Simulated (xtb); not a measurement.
# triplet SnSiH6 at GFN2-xTB

Aim: the solvation energy at fixed shape (GBSA, n-hexane) of triplet SnSiH6 at GFN2-xTB, from 2 runs. 

Program for the calculation: xtb 6.7.1.

4 further runs of the same task are left out: 2 that didn't finish, 2 set aside as unsound or not needed.

### Step 1. The system as given

SnSiH6 has 8 atoms, charge 0, and is taken as a triplet. As SMILES of the parent species, `[H][Sn]([H])([H])[SiH3]`. Geometry: a GFN2-xTB relaxation, a rough one for these elements and not checked as a minimum. That shape belongs to the parent species and isn't relaxed for this state.

Bond lengths: Sn1–Si2 2.512 Å, Si2–H3 1.455 Å, Si2–H4 1.455 Å, Si2–H5 1.455 Å, Sn1–H6 1.672 Å, Sn1–H7 1.672 Å, Sn1–H8 1.672 Å. Some angles: Sn1–Si2–H3 108.6°, Sn1–Si2–H4 108.6°, Sn1–Si2–H5 108.6°, Si2–Sn1–H6 116.0°, Si2–Sn1–H7 116.0°, Si2–Sn1–H8 116.0°, H3–Si2–H4 110.3°, H3–Si2–H5 110.3°, H4–Si2–H5 110.3°, H6–Sn1–H7 102.2°.

### Step 2. Energy and forces at GFN2-xTB

Contents of coord:

```
$coord angs
    -0.0031200     0.0074000    -1.1547900  Sn
     0.0036300    -0.0086700     1.3574000  Si
     0.8022900     1.1134300     1.8263600  H
     0.5805000    -1.2646600     1.8119600  H
    -1.3681300     0.1163800     1.8259400  H
     1.4973500    -0.0064300    -1.8931000  H
    -0.7402200     1.3224500    -1.8786900  H
    -0.7723000    -1.2798900    -1.8950700  H
$end
```

Run with:

```bash
$ xtb coord --grad --cma --dipole --uhf 2 --parallel 1 > coord.out 2> xtb.err
```

The program printed, shortened:

```text
* xtb version 6.7.1
[...]
          :  # basis functions                  26          :
[...]
          :  # electrons                        14          :
[...]
          :  Hamiltonian                  GFN2-xTB          :
[...]
          :  net charge                          0          :
          :  unpaired electrons                  2          :
[...]
   *** convergence criteria satisfied after 13 iterations ***
[...]
         ::                     SUMMARY                     ::
         :::::::::::::::::::::::::::::::::::::::::::::::::::::
         :: total energy              -6.687625749154 Eh    ::
         :: gradient norm              0.104539450327 Eh/a0 ::
         :: HOMO-LUMO gap              0.298527436765 eV    ::
         ::.................................................::
         :: SCC energy                -6.732608469695 Eh    ::
         :: -> isotropic ES            0.004278499380 Eh    ::
         :: -> anisotropic ES          0.002370637706 Eh    ::
         :: -> anisotropic XC          0.002552856629 Eh    ::
         :: -> dispersion             -0.004139731340 Eh    ::
         :: repulsion energy           0.044982720541 Eh    ::
         :: add. restraining           0.000000000000 Eh    ::
         :: total charge               0.000000000000 e     ::
         :::::::::::::::::::::::::::::::::::::::::::::::::::::
[...]
         8        0.9956           -0.2030900              -5.5264 (HOMO)
         9        0.0022           -0.1921193              -5.2278 (LUMO)
[...]
     #   Z          covCN         q      C6AA      α(0)
     1  50 Sn       3.742     0.140   327.745    33.017
     2  14 Si       3.707     0.286   102.573    19.395
     3   1 H        0.920    -0.076     4.805     3.428
     4   1 H        0.920    -0.076     4.805     3.428
     5   1 H        0.920    -0.076     4.805     3.428
     6   1 H        0.932    -0.066     4.495     3.315
     7   1 H        0.932    -0.066     4.496     3.315
     8   1 H        0.932    -0.066     4.494     3.315
[...]
     #   Z sym  total        # sym  WBO       # sym  WBO       # sym  WBO
 ---------------------------------------------------------------------------
     1  50 Sn   2.695 --     8 H    0.756     6 H    0.756     7 H    0.756
                             2 Si   0.277
     2  14 Si   2.978 --     4 H    0.850     5 H    0.850     3 H    0.850
                             1 Sn   0.277
     3   1 H    0.993 --     2 Si   0.850
     4   1 H    0.993 --     2 Si   0.850
     5   1 H    0.993 --     2 Si   0.850
     6   1 H    0.972 --     1 Sn   0.756
     7   1 H    0.972 --     1 Sn   0.756
     8   1 H    0.972 --     1 Sn   0.756
 ---------------------------------------------------------------------------
[...]
molecular dipole:
                 x           y           z       tot (Debye)
 q only:       -0.342       0.000      -0.000
   full:        0.426      -0.000       0.000       1.084
molecular quadrupole (traceless):
[...]
          | TOTAL ENERGY               -6.687625749154 Eh   |
          | GRADIENT NORM               0.104539450327 Eh/α |
          | HOMO-LUMO GAP               0.298527436765 eV   |
           -------------------------------------------------
[...]
```

Standard error:

```text
normal termination of xtb
```

It took 0.048 s on 1 thread of Intel Xeon Platinum 8259CL at 2.50GHz (Skylake/Cascade Lake), shared host.

### Step 3. Energy and forces at GFN2-xTB (GBSA n-hexane)

Contents of .CHRG:

```
0
```

Contents of .UHF:

```
2
```

coord is that of step 2.

Run with:

```bash
$ xtb coord --cma --dipole --gfn 2 --grad --gbsa n-hexane > xtb.out 2> xtb.err
```

The program printed, shortened:

```text
* xtb version 6.7.1
[...]
      * Solvation model:               GBSA
        Solvent                        n-hexane
[...]
        Solvent mass                       8.6180E+01 g/mol
[...]
          :  # basis functions                  26          :
[...]
          :  # electrons                        14          :
[...]
          :  Hamiltonian                  GFN2-xTB          :
[...]
          :  net charge                          0          :
          :  unpaired electrons                  2          :
[...]
   *** convergence criteria satisfied after 13 iterations ***
[...]
         ::                     SUMMARY                     ::
         :::::::::::::::::::::::::::::::::::::::::::::::::::::
         :: total energy              -6.691966065551 Eh    ::
         :: total w/o Gsasa/hb        -6.687818411440 Eh    ::
         :: gradient norm              0.104360054519 Eh/a0 ::
         :: HOMO-LUMO gap              0.300442991635 eV    ::
         ::.................................................::
         :: SCC energy                -6.736948786091 Eh    ::
         :: -> isotropic ES            0.004385271416 Eh    ::
         :: -> anisotropic ES          0.001906241255 Eh    ::
         :: -> anisotropic XC          0.002445499946 Eh    ::
         :: -> dispersion             -0.004143974354 Eh    ::
         :: -> Gsolv                  -0.004381369679 Eh    ::
         ::    -> Gelec               -0.000233715569 Eh    ::
         ::    -> Gsasa               -0.008838942579 Eh    ::
         ::    -> Ghb                  0.000000000000 Eh    ::
         ::    -> Gshift               0.004691288468 Eh    ::
[...]
         8        0.9958           -0.2030671              -5.5257 (HOMO)
         9        0.0021           -0.1920260              -5.2253 (LUMO)
[...]
molecular dipole:
                 x           y           z       tot (Debye)
 q only:       -0.437       0.000      -0.000
   full:        0.391      -0.000       0.000       0.994
molecular quadrupole (traceless):
[...]
          | TOTAL ENERGY               -6.691966065551 Eh   |
          | GRADIENT NORM               0.104360054519 Eh/α |
          | HOMO-LUMO GAP               0.300442991635 eV   |
           -------------------------------------------------
[...]
```

Standard error:

```text
normal termination of xtb
```

Run time: 0.072 s. Hardware: 1 thread of Intel Xeon Platinum 8259CL at 2.50GHz (Skylake/Cascade Lake), shared host.

### Step 4. What came out

Level: GFN2-xTB.

```
                                        quantity          value
                         gas phase: total energy    -6.68763 Eh
                        gas phase: dipole moment         1.08 D
          gas phase: HOMO energy (partly filled)       -5.53 eV
                          gas phase: LUMO energy       -5.23 eV
                    gas phase: dispersion energy  -10.87 kJ/mol
             gas phase: largest force on an atom     4.524 eV/Å
       gas phase: mean polarisability (D4 model)     72.6 bohr³
                    GBSA, n-hexane: total energy    -6.69197 Eh
                   GBSA, n-hexane: dipole moment         0.99 D
     GBSA, n-hexane: HOMO energy (partly filled)       -5.53 eV
                     GBSA, n-hexane: LUMO energy       -5.23 eV
               GBSA, n-hexane: dispersion energy  -10.88 kJ/mol
      GBSA, n-hexane: solvent term in the energy   -11.5 kJ/mol
        GBSA, n-hexane: largest force on an atom     4.479 eV/Å
  GBSA, n-hexane: mean polarisability (D4 model)     72.7 bohr³
energy change from gas to solvent at fixed shape      -0.118 eV
```

In words: The solvent model (GBSA, n-hexane) lowers the energy by 0.12 eV (−2.7 kcal/mol) at the same shape.
